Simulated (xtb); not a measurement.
# CH5ClNSc (SMILES [CH3][Sc]([NH2])[Cl]): a chain of runs

Wanted: an optimisation with harmonic vibrations (singlet CH5ClNSc, GFN2-xTB), then an optimisation with harmonic vibrations (doublet SnSiH4F, GFN2-xTB), then an optimisation with harmonic vibrations (doublet CH9ClFNScSiSn, GFN2-xTB) of CH5ClNSc and its partners. 

The calculation is run with xtb 6.7.1 later snapshot.

**1. The structure to begin with**

The species is CH5ClNSc (9 atoms), meant as a singlet with charge 0. SMILES: `[CH3][Sc]([NH2])[Cl]`. The shape comes from GFN2-xTB, which is rough for such elements, and wasn't checked as a minimum. This is one conformer, not always the lowest. The run starts from this shape.

Bond lengths: C1–Sc2 2.305 Å, Sc2–N3 2.020 Å, Sc2–Cl4 2.285 Å, C1–H5 1.105 Å, C1–H6 1.101 Å, C1–H7 1.103 Å, N3–H8 1.020 Å, N3–H9 1.027 Å. Some angles: C1–Sc2–N3 140.2°, C1–Sc2–Cl4 112.9°, N3–Sc2–Cl4 106.9°, Sc2–C1–H5 109.9°, Sc2–C1–H6 117.1°, Sc2–C1–H7 115.5°, Sc2–N3–H8 135.0°, Sc2–N3–H9 120.6°, H5–C1–H6 104.8°, H5–C1–H7 104.4°.

**2. An optimisation with harmonic vibrations at GFN2-xTB (run 1)**

Contents of start.xyz:

```xyz
9

C     -0.047630     1.618000    -0.961630
Sc     0.178240    -0.478780    -0.030510
N     -0.334110    -1.502170     1.634500
Cl     1.349410    -1.919950    -1.362620
H      0.598410     1.705420    -1.853860
H      0.225260     2.478530    -0.331770
H     -1.057260     1.868160    -1.327660
H     -0.849340    -1.282530     2.486800
H     -0.062990    -2.486680     1.746760
```

On the command line:

```
$ xtb start.xyz --ohess tight --gfn 2 > start.out 2> xtb.err
```

The program printed (excerpt; [...] marks lines left out):

```text
* xtb version 6.7.1
[...]
          :  # basis functions                  33          :
[...]
          :  # electrons                        24          :
[...]
          :  Hamiltonian                  GFN2-xTB          :
[...]
          :  net charge                          0          :
          :  unpaired electrons                  0          :
[...]
   *** convergence criteria satisfied after 29 iterations ***
[...]
   *** GEOMETRY OPTIMIZATION CONVERGED AFTER 1 ITERATIONS ***
[...]
   *** convergence criteria satisfied after 3 iterations ***
[...]
         ::                     SUMMARY                     ::
         :::::::::::::::::::::::::::::::::::::::::::::::::::::
         :: total energy             -13.194292905615 Eh    ::
         :: gradient norm              0.000461386368 Eh/a0 ::
         :: HOMO-LUMO gap              1.269459022074 eV    ::
         ::.................................................::
         :: SCC energy               -13.291206665861 Eh    ::
         :: -> isotropic ES            0.080842863701 Eh    ::
         :: -> anisotropic ES          0.000612978900 Eh    ::
         :: -> anisotropic XC         -0.014799474144 Eh    ::
         :: -> dispersion             -0.004160376537 Eh    ::
         :: repulsion energy           0.096913760246 Eh    ::
         :: add. restraining           0.000000000000 Eh    ::
         :: total charge              -0.000000000017 e     ::
         :::::::::::::::::::::::::::::::::::::::::::::::::::::
[...]
        12        2.0000           -0.3616057              -9.8398 (HOMO)
        13                         -0.3149539              -8.5703 (LUMO)
[...]
     #   Z          covCN         q      C6AA      α(0)
     1   6          3.554    -0.284    27.536     7.663
     2  21          2.284     0.749   189.782    30.930
     3   7          2.470    -0.498    33.327     8.573
     4  17          0.737    -0.485   114.944    16.399
     5   1          0.923     0.078     2.004     2.214
     6   1          0.923     0.063     2.159     2.298
     7   1          0.923     0.067     2.120     2.277
     8   1          0.861     0.143     1.451     1.887
     9   1          0.867     0.167     1.288     1.777
[...]
molecular dipole:
                 x           y           z       tot (Debye)
 q only:       -0.913       1.280       0.928
   full:       -0.822       0.876       1.007       3.984
molecular quadrupole (traceless):
[...]
 projected vibrational frequencies (cm⁻¹)
eigval :       -0.00    -0.00    -0.00    -0.00     0.00     0.00
eigval :      -35.90    73.00    94.02    99.73   273.02   293.28
eigval :      354.61   425.32   442.99   466.05   510.62   559.89
eigval :     1308.90  1509.34  1517.54  1551.87  2851.33  2871.30
eigval :     2905.81  3252.85  3346.70
 reduced masses (amu)
    1:      5.10    2:      4.94    3:      8.55    4:     15.70    5:     12.90    6:      5.24
    7:      1.03    8:      3.29    9:      4.89   10:      4.70   11:      1.02   12:      9.20
[...]
          | TOTAL ENERGY              -13.194292905615 Eh   |
          | TOTAL ENTHALPY            -13.129488397595 Eh   |
          | TOTAL FREE ENERGY         -13.170403167584 Eh   |
          | GRADIENT NORM               0.000461384398 Eh/α |
[...]
```

Standard error:

```text
normal termination of xtb
```

It also wrote xtbopt.xyz:

```text
9
 energy: -13.194292905615 gnorm: 0.000461386368 xtb: 6.7.1
C           -0.04762488491145        1.61799857102206       -0.96163265767534
Sc           0.17823738661290       -0.47878098650460       -0.03050978654600
N           -0.33411215983170       -1.50216539787046        1.63450378803271
Cl           1.34939519069674       -1.91995944366064       -1.36262135937422
H            0.59841245832688        1.70541363114439       -1.85386506535025
H            0.22527181943437        2.47852824146183       -0.33177511215412
H           -1.05725485274736        1.86816321859239       -1.32765957001057
H           -0.84933803469445       -1.28252121260729        2.48680520317408
H           -0.06299692285102       -2.48667662150786        1.74676455993862
```

Wall time 0.19 s (1 thread of Arm Neoverse V2, shared host).

**3. SnSiH4F: an optimisation with harmonic vibrations at GFN2-xTB (run 2)**

Contents of mol.xyz:

```xyz
7
start
F     -1.71490    -1.55160     1.20640
Sn    -0.21310    -1.53870    -0.02240
Si     0.61030     0.92630     0.05510
H     -0.96680    -2.03640    -1.49930
H      1.72840     1.06050    -0.91480
H      1.10160     1.20400     1.42710
H     -0.48440     1.86780    -0.29780
```

On the command line:

```
$ xtb mol.xyz -u 1 --ohess tight --gfn 2 | tee mol.out
```

The program printed (excerpt; [...] marks lines left out):

```text
* xtb version 6.7.1
[...]
          :  # basis functions                  28          :
[...]
          :  # electrons                        19          :
[...]
          :  Hamiltonian                  GFN2-xTB          :
[...]
          :  net charge                          0          :
          :  unpaired electrons                  1          :
[...]
   *** convergence criteria satisfied after 14 iterations ***
[...]
   *** GEOMETRY OPTIMIZATION CONVERGED AFTER 10 ITERATIONS ***
[...]
   *** convergence criteria satisfied after 3 iterations ***
[...]
         ::                     SUMMARY                     ::
         :::::::::::::::::::::::::::::::::::::::::::::::::::::
         :: total energy             -10.627907356650 Eh    ::
         :: gradient norm              0.000067279488 Eh/a0 ::
         :: HOMO-LUMO gap              3.226694994426 eV    ::
         ::.................................................::
         :: SCC energy               -10.657282772987 Eh    ::
         :: -> isotropic ES            0.038022874089 Eh    ::
         :: -> anisotropic ES          0.003175139318 Eh    ::
         :: -> anisotropic XC          0.001102139979 Eh    ::
         :: -> dispersion             -0.004173336964 Eh    ::
         :: repulsion energy           0.029375416337 Eh    ::
         :: add. restraining           0.000000000000 Eh    ::
         :: total charge               0.000000000000 e     ::
         :::::::::::::::::::::::::::::::::::::::::::::::::::::
[...]
        10        1.0000           -0.3452270              -9.3941 (HOMO)
        11                         -0.2266482              -6.1674 (LUMO)
[...]
     #   Z          covCN         q      C6AA      α(0)
     1   9          0.696    -0.409    13.645     4.361
     2  50          2.354     0.326   405.560    41.202
     3  14          3.590     0.430    99.981    19.214
     4   1          0.823    -0.212    11.899     5.412
     5   1          0.917    -0.066     4.510     3.322
     6   1          0.918    -0.047     4.026     3.138
     7   1          0.920    -0.023     3.483     2.919
[...]
          | TOTAL ENERGY              -10.627907356650 Eh   |
          | TOTAL ENTHALPY            -10.592442782183 Eh   |
          | TOTAL FREE ENERGY         -10.633644507957 Eh   |
          | GRADIENT NORM               0.000067281723 Eh/α |
[...]
```

Standard error:

```text
normal termination of xtb
```

It also wrote vibspectrum:

```text
$vibrational spectrum
#  mode     symmetry     wave number   IR intensity    selection rules
#                         cm**(-1)      (km*mol⁻¹)        IR
     1                      -0.00         0.00000          -
     2                      -0.00         0.00000          -
     3                      -0.00         0.00000          -
     4                       0.00         0.00000          -
     5                       0.00         0.00000          -
     6                       0.00         0.00000          -
     7        a             47.89         1.21771         YES
     8        a             78.13         9.58763         YES
     9        a            165.36        12.47331         YES
    10        a            200.30        36.85963         YES
    11        a            269.04         0.88664         YES
    12        a            299.70         3.38694         YES
    13        a            356.22         0.68370         YES
    14        a            417.75       224.82147         YES
    15        a            651.33       561.49115         YES
    16        a            733.84       146.92619         YES
    17        a            748.27       154.57459         YES
    18        a           1154.52      1105.99373         YES
    19        a           2202.82       145.60181         YES
    20        a           2224.74       296.69912         YES
    21        a           2309.23       226.17872         YES
$end
```

It also wrote xtbopt.xyz:

```text
7
 energy: -10.627907356650 gnorm: 0.000067279488 xtb: 6.7.1
F           -1.66138014993712       -1.24984559171945        1.21375757765586
Sn          -0.05055221506170       -1.80013276354361        0.05082498926706
Si           0.58169927587755        0.88109154553243        0.06700799594274
H           -0.96427801420512       -1.81862694908526       -1.59533926356990
H            1.67121122272202        1.04804190592124       -0.90218498381312
H            1.06358062898277        1.18885414587433        1.41681436381680
H           -0.57918126447347        1.68251730734179       -0.29658077372138
```

It took 0.13 s on 1 thread of Arm Neoverse V2, shared host.

**4. CH9ClFNScSiSn: an optimisation with harmonic vibrations at GFN2-xTB (run 3)**

Contents of mol.xyz:

```xyz
16

C     -0.047630     1.618000    -0.961630
Sc     0.178240    -0.478780    -0.030510
N     -0.334110    -1.502170     1.634500
Cl     1.349410    -1.919950    -1.362620
H      0.598410     1.705420    -1.853860
H      0.225260     2.478530    -0.331770
H     -1.057260     1.868160    -1.327660
H     -0.849340    -1.282530     2.486800
H     -0.062990    -2.486680     1.746760
F      2.365620     6.424780     1.348780
Sn     1.734880     4.940220     2.427560
Si     3.929240     3.779900     3.201280
H      0.778530     4.059940     1.284090
H      3.551750     2.575870     3.986570
H      4.671120     4.729610     4.066460
H      4.765670     3.385940     2.037440
```

On the command line:

```
$ xtb --ohess tight --gfn 2 --chrg 0 --uhf 1 -- mol.xyz | tee out.txt
```

The program printed (excerpt; [...] marks lines left out):

```text
* xtb version 6.7.1
[...]
          :  # basis functions                  61          :
[...]
          :  # electrons                        43          :
[...]
          :  Hamiltonian                  GFN2-xTB          :
[...]
          :  net charge                          0          :
          :  unpaired electrons                  1          :
[...]
   *** convergence criteria satisfied after 47 iterations ***
[...]
   *** GEOMETRY OPTIMIZATION CONVERGED AFTER 182 ITERATIONS ***
[...]
   *** convergence criteria satisfied after 3 iterations ***
[...]
         ::                     SUMMARY                     ::
         :::::::::::::::::::::::::::::::::::::::::::::::::::::
         :: total energy             -24.011933450997 Eh    ::
         :: gradient norm              0.000226869881 Eh/a0 ::
         :: HOMO-LUMO gap              1.513961254248 eV    ::
         ::.................................................::
         :: SCC energy               -24.146026927548 Eh    ::
         :: -> isotropic ES            0.127195380709 Eh    ::
         :: -> anisotropic ES         -0.013384653201 Eh    ::
         :: -> anisotropic XC         -0.010495886746 Eh    ::
         :: -> dispersion             -0.015942844423 Eh    ::
         :: repulsion energy           0.134093476551 Eh    ::
         :: add. restraining           0.000000000000 Eh    ::
         :: total charge               0.000000000057 e     ::
         :::::::::::::::::::::::::::::::::::::::::::::::::::::
[...]
        22        1.0000           -0.3558754              -9.6839 (HOMO)
        23                         -0.3002383              -8.1699 (LUMO)
[...]
molecular dipole:
                 x           y           z       tot (Debye)
 q only:       -0.841       2.117       3.081
   full:       -0.744       1.060       2.294       6.696
molecular quadrupole (traceless):
[...]
          | TOTAL ENERGY              -24.011933450988 Eh   |
          | TOTAL ENTHALPY            -23.906621530334 Eh   |
          | TOTAL FREE ENERGY         -23.965748069913 Eh   |
          | GRADIENT NORM               0.000226845968 Eh/α |
[...]
```

Standard error:

```text
normal termination of xtb
```

It also wrote xtbopt.xyz:

```text
16
 energy: -24.011933450997 gnorm: 0.000226869881 xtb: 6.7.1
C           -0.05213243364447        2.86610928808986       -0.36602545113792
Sc           2.43824739008047        0.39442503106893        0.62983750051806
N            0.44931766636914        0.49075443961069        1.76666539898395
Cl           1.46647688326938       -0.15777963623256       -1.35418180443622
H            0.95030003136858        2.65754085765454       -0.75095413615782
H           -0.34966330459841        3.86685371706701       -0.67637323498885
H           -0.74037803845702        2.14609484787914       -0.81440870211621
H            0.34160711077199        0.00968151353711        2.66029250333656
H           -0.22280776303778        0.03293870582282        1.14461697177299
F            3.01958713878463        2.12193227228522        0.45964866812324
Sn           0.00129969585961        2.65259754976391        1.87106376969778
Si           2.48026995544223        3.28835796531447        2.90113116188887
H            3.48047973729352       -0.66128438956891        1.52707125413252
H            2.20905641637889        3.88375130184566        4.22322593608346
H            3.11951714253080        4.28402566508383        2.04688803874208
H            3.20584296856974        2.02017877255786        3.08356386144357
```

Wall time 3.3 s (1 thread of Arm Neoverse V2, shared host).

**5. Results**

| quantity | value |
| --- | --- |
| run 1, GFN2-xTB: total energy at the end | -13.19429 Eh |
| run 1, GFN2-xTB: dipole moment | 3.98 D |
| run 1, GFN2-xTB: HOMO energy | -9.84 eV |
| run 1, GFN2-xTB: LUMO energy | -8.57 eV |
| run 1, GFN2-xTB: HOMO–LUMO gap | 1.27 eV |
| run 1, GFN2-xTB: dispersion energy | -10.92 kJ/mol |
| run 1, GFN2-xTB: mean polarisability (D4 model) | 74.0 bohr³ |
| run 1, GFN2-xTB: lowest harmonic wavenumber | 36i cm⁻¹ (imaginary) |
| run 1, GFN2-xTB: highest harmonic wavenumber | 3347 cm⁻¹ |
| SnSiH4F: total energy at the end | -10.62791 Eh |
| SnSiH4F: dipole moment | 5.58 D |
| SnSiH4F: HOMO energy (partly filled) | -9.39 eV |
| SnSiH4F: LUMO energy | -6.17 eV |
| SnSiH4F: dispersion energy | -10.96 kJ/mol |
| SnSiH4F: mean polarisability (D4 model) | 79.6 bohr³ |
| SnSiH4F: lowest harmonic wavenumber | 48 cm⁻¹ |
| SnSiH4F: highest harmonic wavenumber | 2309 cm⁻¹ |
| SnSiH4F: zero-point energy | 70.9 kJ/mol |
| CH9ClFNScSiSn: total energy at the end | -24.01193 Eh |
| CH9ClFNScSiSn: dipole moment | 6.70 D |
| CH9ClFNScSiSn: HOMO energy (partly filled) | -9.68 eV |
| CH9ClFNScSiSn: LUMO energy | -8.17 eV |
| CH9ClFNScSiSn: dispersion energy | -41.86 kJ/mol |
| CH9ClFNScSiSn: mean polarisability (D4 model) | 139.9 bohr³ |
| CH9ClFNScSiSn: lowest harmonic wavenumber | 39 cm⁻¹ |
| CH9ClFNScSiSn: highest harmonic wavenumber | 3304 cm⁻¹ |

**Reading.** 1 mode is imaginary (lowest 36i cm⁻¹); so small a value may be numerical noise or a very soft motion. Mulliken charges (run 1, GFN2-xTB) run from -0.50 on N3 to +0.75 on Sc2. All 15 modes (SnSiH4F) are real, so the shape is a minimum at this level. Mulliken charges (SnSiH4F) run from -0.41 on F1 to +0.43 on Si3. All 42 modes (CH9ClFNScSiSn) are real, so the shape is a minimum at this level. Mulliken charges (CH9ClFNScSiSn) run from -0.54 on Cl4 to +0.82 on Sc2.
